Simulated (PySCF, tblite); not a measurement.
# C2H8AlAs: dynamics, then NMR shifts and electronic excitations on frames, part 2 of 2

tblite 0.8.0 and PySCF 2.14.0. Atoms count from 0. The steps go on from the part before.

### 9 Shielding tensors: 800 fs, PBE0/pcSseg-1

Job settings and geometry (Å):

```
{"job": {"kind": "nmr", "xc": "PBE0", "basis": "pcSseg-1", "pop": false}, "charge": 0, "multiplicity": 1}
C      1.222400     1.200500     0.727100
C      1.181500    -0.126400     1.079200
Al    -0.228300    -1.518000     0.367700
As    -2.341600     0.260100     0.434400
H      1.903500     1.936100     1.026900
H      0.562200     1.538600    -0.082800
H      1.967900    -0.529900     1.679600
H     -0.280600    -1.819800    -1.228100
H     -0.693300    -2.714200     1.282100
H     -1.626300     0.257900     1.765000
H     -3.127200    -0.927600     0.988400
H     -3.369500     1.282200     0.996400
```

With the program's defaults for keys left out, this is: GIAO PBE0/pcSseg-1 NMR shielding, non-relativistic, gas phase.

The log of the run:

```text
coarse grid: 43824 points
cycle   1  E = -2558.4416138719  dE = -9.445e-01  |g| = 7.498e-01  |ddm| = 2.981e+00
cycle   2  E = -2558.4357199065  dE =  5.894e-03  |g| = 6.186e-01  |ddm| = 7.608e-01
cycle   3  E = -2558.4842343379  dE = -4.851e-02  |g| = 1.268e-01  |ddm| = 5.359e-01
cycle   4  E = -2558.4871899397  dE = -2.956e-03  |g| = 6.487e-02  |ddm| = 1.470e-01
cycle   5  E = -2558.4882519266  dE = -1.062e-03  |g| = 9.973e-03  |ddm| = 5.178e-02
cycle   6  E = -2558.4882810645  dE = -2.914e-05  |g| = 1.745e-03  |ddm| = 1.083e-02
cycle   7  E = -2558.4882818067  dE = -7.422e-07  |g| = 4.588e-04  |ddm| = 1.986e-03
final grid: 90360 points
cycle   8  E = -2558.4882948314  dE = -3.507e-08  |g| = 4.691e-04  |ddm| = 1.302e-03
cycle   9  E = -2558.4882948262  dE =  5.144e-09  |g| = 5.276e-04  |ddm| = 8.846e-04
cycle  10  E = -2558.4882948648  dE = -3.856e-08  |g| = 2.452e-05  |ddm| = 4.476e-04
cycle  11  E = -2558.4882948649  dE = -1.028e-10  |g| = 3.815e-06  |ddm| = 2.547e-05
converged SCF energy = -2558.4882948649

GIAO shielding tensors (ppm)
atom      isotropic    diamagn.    paramagn.     s11        s22        s33       span
  0 C       37.765     255.503    -217.738    -94.597     41.159    166.733    261.331
  1 C       13.192     257.997    -244.805   -115.674    -19.341    174.591    290.265
  2 Al     344.433     794.621    -450.188    290.554    336.934    405.812    115.258
  3 As    1980.666    2879.186    -898.521   1881.133   1980.654   2080.210    199.077
  4 H       25.081      30.775      -5.694     21.816     25.660     27.768      5.952
  5 H       25.134      33.383      -8.248     21.468     24.844     29.091      7.623
  6 H       24.038      30.474      -6.435     19.106     25.874     27.136      8.030
  7 H       25.587      28.305      -2.718     22.693     24.637     29.430      6.737
  8 H       26.135      28.831      -2.696     22.800     25.034     30.572      7.772
  9 H       28.128      29.979      -1.851     20.543     24.012     39.828     19.285
 10 H       28.653      27.899       0.754     20.798     23.703     41.458     20.660
 11 H       27.582      26.473       1.109     20.754     22.219     39.773     19.019
```

Run time: 8.1 s. Hardware: 1 thread of AMD EPYC 9R14, shared host; peak memory 0.78 GiB.

Key values: δ C1 173.7, C0 149.2, Al2 145.5, As3 8, H6 7.68, H4 6.64 ppm.

### 10 Excited states and response: 800 fs, PBE0/def2-SVPD

Same as in step 9 but for these lines:

```diff
@@ -1,2 +1,2 @@
-{"job": {"kind": "nmr", "xc": "PBE0", "basis": "pcSseg-1", "pop": false}, "charge": 0, "multiplicity": 1}
+{"job": {"kind": "uv", "xc": "PBE0", "basis": "def2-SVPD", "nstates": 5, "ntriplets": 0}, "charge": 0, "multiplicity": 1}
 C      1.222400     1.200500     0.727100
```

Method: TDDFT PBE0/def2-SVPD, vertical, gas phase, core orbitals frozen in the response.

The log of the run:

```text
coarse grid: 43824 points
cycle   1  E = -2558.3064514625  dE = -8.693e-01  |g| = 3.517e-01  |ddm| = 4.223e+00
cycle   2  E = -2558.3005670654  dE =  5.884e-03  |g| = 3.806e-01  |ddm| = 1.028e+00
cycle   3  E = -2558.3379114362  dE = -3.734e-02  |g| = 6.540e-02  |ddm| = 5.357e-01
cycle   4  E = -2558.3388625815  dE = -9.511e-04  |g| = 3.436e-02  |ddm| = 1.017e-01
cycle   5  E = -2558.3391713661  dE = -3.088e-04  |g| = 6.520e-03  |ddm| = 4.345e-02
cycle   6  E = -2558.3391838706  dE = -1.250e-05  |g| = 1.320e-03  |ddm| = 9.575e-03
cycle   7  E = -2558.3391842837  dE = -4.131e-07  |g| = 1.554e-04  |ddm| = 2.857e-03
final grid: 90360 points
cycle   8  E = -2558.3391900075  dE = -5.445e-08  |g| = 1.326e-04  |ddm| = 3.577e-03
cycle   9  E = -2558.3391900077  dE = -2.456e-10  |g| = 1.407e-04  |ddm| = 5.501e-04
cycle  10  E = -2558.3391900118  dE = -4.102e-09  |g| = 2.163e-05  |ddm| = 2.486e-04
cycle  11  E = -2558.3391900119  dE = -9.095e-11  |g| = 1.180e-05  |ddm| = 3.649e-05
converged SCF energy = -2558.3391900119

Static polarisability (au): isotropic 93.024, principal 77.056 98.667 103.350

Singlet excitations
state   eV       nm        f      main configurations
  1   4.0499    306.1   0.00335   H->L 0.97
  2   4.5073    275.1   0.02098   H-1->L 0.97
  3   4.7499    261.0   0.01586   H-2->L 0.96
  4   5.4349    228.1   0.03023   H->L+1 0.66, H-1->L+1 0.24
  5   5.8318    212.6   0.00964   H-1->L+1 0.45, H->L+1 0.23, H->L+2 0.18
```

It took 10 s on 1 thread of AMD EPYC 9R14, shared host; peak memory 0.76 GiB.

Key values: HOMO -7.19 eV, LUMO -2.06 eV; lowest singlet 4.05 eV.

### 11 NMR shieldings: 1000 fs, PBE0/pcSseg-1

Job settings and geometry (Å):

```
{"job": {"kind": "nmr", "xc": "PBE0", "basis": "pcSseg-1", "pop": false}, "charge": 0, "multiplicity": 1}
C      1.070900     0.704100     1.716900
C      1.027000    -0.592700     1.496900
Al     0.206500    -1.143900    -0.248900
As    -2.161000    -0.039500     0.681700
H      1.627500     1.175500     2.509200
H      0.505600     1.333300     1.034500
H      1.426100    -1.208700     2.354200
H      0.876500    -0.674700    -1.632300
H     -0.699800    -2.401000    -0.156500
H     -2.763400    -1.426100     0.606100
H     -2.373300    -0.042700    -0.852800
H     -3.616700     0.507200     0.875800
```

Method: GIAO PBE0/pcSseg-1 NMR shielding, non-relativistic, gas phase.

The log of the run:

```text
coarse grid: 43824 points
cycle   1  E = -2558.4325049602  dE = -8.398e-01  |g| = 7.676e-01  |ddm| = 3.001e+00
cycle   2  E = -2558.4191692235  dE =  1.334e-02  |g| = 6.523e-01  |ddm| = 8.550e-01
cycle   3  E = -2558.4815276060  dE = -6.236e-02  |g| = 1.325e-01  |ddm| = 6.144e-01
cycle   4  E = -2558.4852385285  dE = -3.711e-03  |g| = 5.977e-02  |ddm| = 1.506e-01
cycle   5  E = -2558.4860753246  dE = -8.368e-04  |g| = 1.027e-02  |ddm| = 5.012e-02
cycle   6  E = -2558.4861040997  dE = -2.878e-05  |g| = 1.908e-03  |ddm| = 1.019e-02
cycle   7  E = -2558.4861048494  dE = -7.497e-07  |g| = 4.653e-04  |ddm| = 1.985e-03
final grid: 90360 points
cycle   8  E = -2558.4861314124  dE = -2.688e-08  |g| = 5.224e-04  |ddm| = 1.503e-03
cycle   9  E = -2558.4861314040  dE =  8.358e-09  |g| = 6.192e-04  |ddm| = 1.065e-03
cycle  10  E = -2558.4861314491  dE = -4.508e-08  |g| = 2.335e-05  |ddm| = 5.313e-04
cycle  11  E = -2558.4861314492  dE = -8.322e-11  |g| = 2.647e-06  |ddm| = 2.839e-05
converged SCF energy = -2558.4861314492

GIAO shielding tensors (ppm)
atom      isotropic    diamagn.    paramagn.     s11        s22        s33       span
  0 C       32.465     256.753    -224.288   -103.294     41.564    159.126    262.420
  1 C       16.852     258.614    -241.763   -117.729      1.846    166.437    284.166
  2 Al     351.593     794.794    -443.201    299.708    346.274    408.797    109.089
  3 As    1999.019    2877.597    -878.578   1839.723   2003.089   2154.244    314.521
  4 H       24.390      29.494      -5.104     21.052     24.893     27.225      6.173
  5 H       25.280      32.918      -7.638     20.616     25.027     30.197      9.581
  6 H       23.703      28.541      -4.838     20.311     24.823     25.975      5.664
  7 H       26.151      28.327      -2.176     23.888     24.328     30.236      6.348
  8 H       26.397      29.933      -3.535     21.768     26.596     30.828      9.060
  9 H       28.466      28.928      -0.462     20.326     23.872     41.200     20.874
 10 H       28.657      28.360       0.296     22.022     23.977     39.972     17.950
 11 H       27.621      26.217       1.404     20.854     21.705     40.304     19.449
```

Wall time 8.6 s (1 thread of AMD EPYC 9R14, shared host); peak memory 0.74 GiB.

Key values: δ C1 170.1, C0 154.5, Al2 138.4, As3 -10, H6 8.01, H4 7.33 ppm.

### 12 Ultraviolet spectrum: 1000 fs, PBE0/def2-SVPD

Same as in step 11 but for these lines:

```diff
@@ -1,2 +1,2 @@
-{"job": {"kind": "nmr", "xc": "PBE0", "basis": "pcSseg-1", "pop": false}, "charge": 0, "multiplicity": 1}
+{"job": {"kind": "uv", "xc": "PBE0", "basis": "def2-SVPD", "nstates": 5, "ntriplets": 0}, "charge": 0, "multiplicity": 1}
 C      1.070900     0.704100     1.716900
```

Method: TDDFT PBE0/def2-SVPD, vertical, gas phase, core orbitals frozen in the response.

The log of the run:

```text
coarse grid: 43824 points
cycle   1  E = -2558.2967758109  dE = -7.639e-01  |g| = 3.899e-01  |ddm| = 4.178e+00
cycle   2  E = -2558.2832461658  dE =  1.353e-02  |g| = 4.383e-01  |ddm| = 1.102e+00
cycle   3  E = -2558.3353385627  dE = -5.209e-02  |g| = 6.580e-02  |ddm| = 5.842e-01
cycle   4  E = -2558.3362759073  dE = -9.373e-04  |g| = 3.279e-02  |ddm| = 1.071e-01
cycle   5  E = -2558.3365480133  dE = -2.721e-04  |g| = 6.168e-03  |ddm| = 4.201e-02
cycle   6  E = -2558.3365580189  dE = -1.001e-05  |g| = 1.383e-03  |ddm| = 9.960e-03
cycle   7  E = -2558.3365583789  dE = -3.600e-07  |g| = 1.718e-04  |ddm| = 2.691e-03
final grid: 90360 points
cycle   8  E = -2558.3365712478  dE = -4.040e-08  |g| = 1.951e-04  |ddm| = 3.753e-03
cycle   9  E = -2558.3365712452  dE =  2.587e-09  |g| = 2.384e-04  |ddm| = 7.633e-04
cycle  10  E = -2558.3365712563  dE = -1.108e-08  |g| = 2.509e-05  |ddm| = 3.745e-04
cycle  11  E = -2558.3365712565  dE = -1.683e-10  |g| = 9.097e-06  |ddm| = 4.133e-05
converged SCF energy = -2558.3365712565

Static polarisability (au): isotropic 91.012, principal 76.871 93.636 102.528

Singlet excitations
state   eV       nm        f      main configurations
  1   3.9973    310.2   0.02948   H->L 0.98
  2   4.9123    252.4   0.00191   H-1->L 0.91
  3   5.1108    242.6   0.03707   H-2->L 0.91
  4   5.5947    221.6   0.00951   H->L+1 0.92
  5   5.9385    208.8   0.00394   H->L+2 0.95
```

Wall time 9.8 s (1 thread of AMD EPYC 9R14, shared host); peak memory 0.67 GiB.

Key values: HOMO -7.08 eV, LUMO -1.90 eV; lowest singlet 4.00 eV.

### 13 Run by run: NMR shifts

Shifts (ppm) of some atoms, chosen among heavy atoms and hydrogens apart, with basis size and wall time:

```tsv
frame	C1	C0	H5	H11	H9	Al2	As3	functions	time
250 fs	155.2	149.2	6.42	3.68	2.70	73.6	74	139	8.7 s
425 fs	168.5	160.3	8.25	3.21	4.35	132.9	85	139	8.5 s
625 fs	157.8	139.2	5.42	5.13	3.50	143.1	2	139	8.9 s
800 fs	173.7	149.2	6.58	4.13	3.59	145.5	8	139	8.1 s
1000 fs	170.1	154.5	6.44	4.10	3.25	138.4	-10	139	8.6 s
```

### 14 Run by run: electronic excitations

Excitations and ground-state properties, with basis size and wall time:

```tsv
frame	lowest singlet (eV)	brightest (eV)	f	gap (eV)	α (Å³)	μ (D)	functions	time
250 fs	5.23	5.92	0.052	6.37	13.55	2.61	166	10 s
425 fs	4.49	5.91	0.027	5.67	13.70	2.14	166	9.5 s
625 fs	3.75	4.78	0.019	4.85	14.00	3.46	166	11 s
800 fs	4.05	5.43	0.030	5.13	13.78	2.75	166	10 s
1000 fs	4.00	5.11	0.037	5.18	13.49	2.12	166	9.8 s
```

### 15 What came out

This closing draws on all 2 parts.

| quantity | value |
| --- | --- |
| thermostat | 300 K |
| mean temperature, second half | 282 K |
| mean potential energy above the minimum | 0.39 eV |
| 13C shifts against TMS (PBE0/pcSseg-1, 250 fs) | 155.2, 149.2 ppm |
| 1H shifts against TMS (PBE0/pcSseg-1, 250 fs) | 7.11, 6.66, 6.42, 5.11, 4.93, 3.68, 3.31, 2.70 ppm |
| 27Al shifts against AlH4- (PBE0/pcSseg-1, 250 fs) | 73.6 ppm |
| 75As shifts against AsH3 (PBE0/pcSseg-1, 250 fs) | 74 ppm |
| lowest singlet (PBE0/def2-SVPD, 250 fs) | 5.23 eV (237 nm), f = 0.035 |
| brightest single state of those computed | state 3, 5.92 eV, f = 0.052 |
| range of the shift of As3 | -10 to 85 ppm |
| range of the lowest singlet | 3.75 to 5.23 eV |

In words: In the second half the potential energy averages 0.39 eV above the minimum; equipartition over 30 harmonic modes at 300 K would give 0.39 eV. With 12 atoms the temperature swings widely (176 to 443 K). Shifts at one fixed geometry are not the observed spectrum, which averages over the motion. In the first frame run (250 fs): The largest span, 272 ppm, is at C1, where the paramagnetic term is -225 ppm. The lowest singlet, at 5.23 eV, is HOMO→LUMO 0.50, HOMO−1→LUMO 0.44 and is weak; of the 5 states computed, the strongest absorption comes from state 3 at 5.92 eV. In ppm, As3 moves most: its shift spreads over 96 ppm, from -10 (1000 fs) to 85 (425 fs). The lowest singlet runs from 3.75 eV (625 fs) to 5.23 eV (250 fs), while the orbital gap spans 4.85 to 6.37 eV. The lowest state need not be the same one in every run. Spin-orbit coupling is left out, which matters for shieldings and couplings at and beside the heavy atoms.
